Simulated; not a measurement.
This script for energies of removing a hydrogen of AlH₈NOSi, SMILES [NH3+][AlH2-][O][SiH3] with the Python package of the program (0.2.0) holds a mistake.

Contents of `alh8nosi.xyz`:
```text
12

N    -1.56080   -0.82000   -0.07070
Al   -0.74500    0.88850    0.19370
O     0.82400    0.68960    1.13550
Si    1.95000   -0.02820    0.05180
H    -2.60050   -0.72290   -0.05830
H    -1.27030   -1.47450    0.68950
H    -1.26630   -1.21510   -0.99160
H    -1.73940    1.81970    1.02590
H    -0.46520    1.57560   -1.22240
H     1.46880   -1.34780   -0.38860
H     2.17220    0.84610   -1.11140
H     3.23270   -0.21090    0.74660
```

The script, `bde_alh8nosi.py`:
```python
from dataclasses import dataclass

import dft as az


@dataclass
class Options:
    basis_set: str = "def2-TZVP"
    xc: str = "PBE"
    kgrid: tuple[int, ...] = (2, 2, 2)


opts = Options()


def energy(molecule, charge=0, unpaired=0):
    calc = (
        molecule.calculation()
        .basis(gaussian=opts.basis_set)
        .functional(opts.xc)
        .kpoints(*opts.kgrid)
    )
    if charge:
        calc = calc.charge(charge)
    if unpaired:
        calc = calc.spin("collinear", total=unpaired)
    report = calc.run(threads=1, backend="cpu").report
    if report["published_state_doubts"]:
        print("  doubts:", report["published_state_doubts"])
    return report["free_energy_ev"]

def without(molecule, index):
    rest = az.Crystal.molecule()
    for i, site in enumerate(molecule.cartesian_sites):
        if i != index:
            rest = rest.atom(site.symbol, site.position_ang)
    return rest

alh8nosi = az.Crystal.molecule_from_extxyz("alh8nosi.xyz")

whole = energy(alh8nosi, 0)
hydrogen = energy(az.Crystal.molecule().atom("H", (0, 0, 0)), 0, 1)
print(f"E(molecule) = {whole:.5f} eV, E(H) = {hydrogen:.5f} eV")
for index in [6, 8, 11]:
    radical = energy(without(alh8nosi, index), 0, 1)
    print(f"H{index}: homolysis {96.485332 * (radical + hydrogen - whole):.1f} kJ/mol")
    anion = energy(without(alh8nosi, index), -1)
    print(f"H{index}: loss of a proton {96.485332 * (anion - whole):.1f} kJ/mol")
```

`python bde_alh8nosi.py` gives:
```text
Traceback (most recent call last):
  File "bde_alh8nosi.py", line 41, in <module>
    whole = energy(alh8nosi, 0)
  File "bde_alh8nosi.py", line 27, in energy
    report = calc.run(threads=1, backend="cpu").report
             ~~~~~~~~^^^^^^^^^^^^^^^^^^^^^^^^^^
  ...
dft.RefusalError: invalid value for `basis.gaussian`: such a run doesn't read kpoints; remove what it names
```
(Library frames cut from the traceback.)

Find the fault and give the corrected script.

The fault: a molecule in a Gaussian basis takes no k-points. Mended:

```diff
--- before
+++ after
@@ -9,3 +9,2 @@
     xc: str = "PBE"
-    kgrid: tuple[int, ...] = (2, 2, 2)
 
@@ -20,3 +19,2 @@
         .functional(opts.xc)
-        .kpoints(*opts.kgrid)
     )
```

The mended script runs so:

```console
$ python bde_alh8nosi.py
E(molecule) = -18134.15811 eV, E(H) = -13.59523 eV
H6: homolysis 433.4 kJ/mol
H6: loss of a proton 1423.7 kJ/mol
H8: homolysis 348.1 kJ/mol
H8: loss of a proton 1671.5 kJ/mol
H11: homolysis 377.5 kJ/mol
H11: loss of a proton 1649.6 kJ/mol
```

Caveats:
- Total energies depend on the basis set; only differences at equal settings carry meaning.
- The geometry is a force-field or estimated start, not a minimum of this method, and the basis set is short of its limit. All parts are taken at fixed geometry, without zero-point energy.
- Anions want diffuse functions, which this basis lacks.
- Run time: 61 s on 1 thread of Arm Neoverse V1 (shared host), peak memory 0.37 GiB.
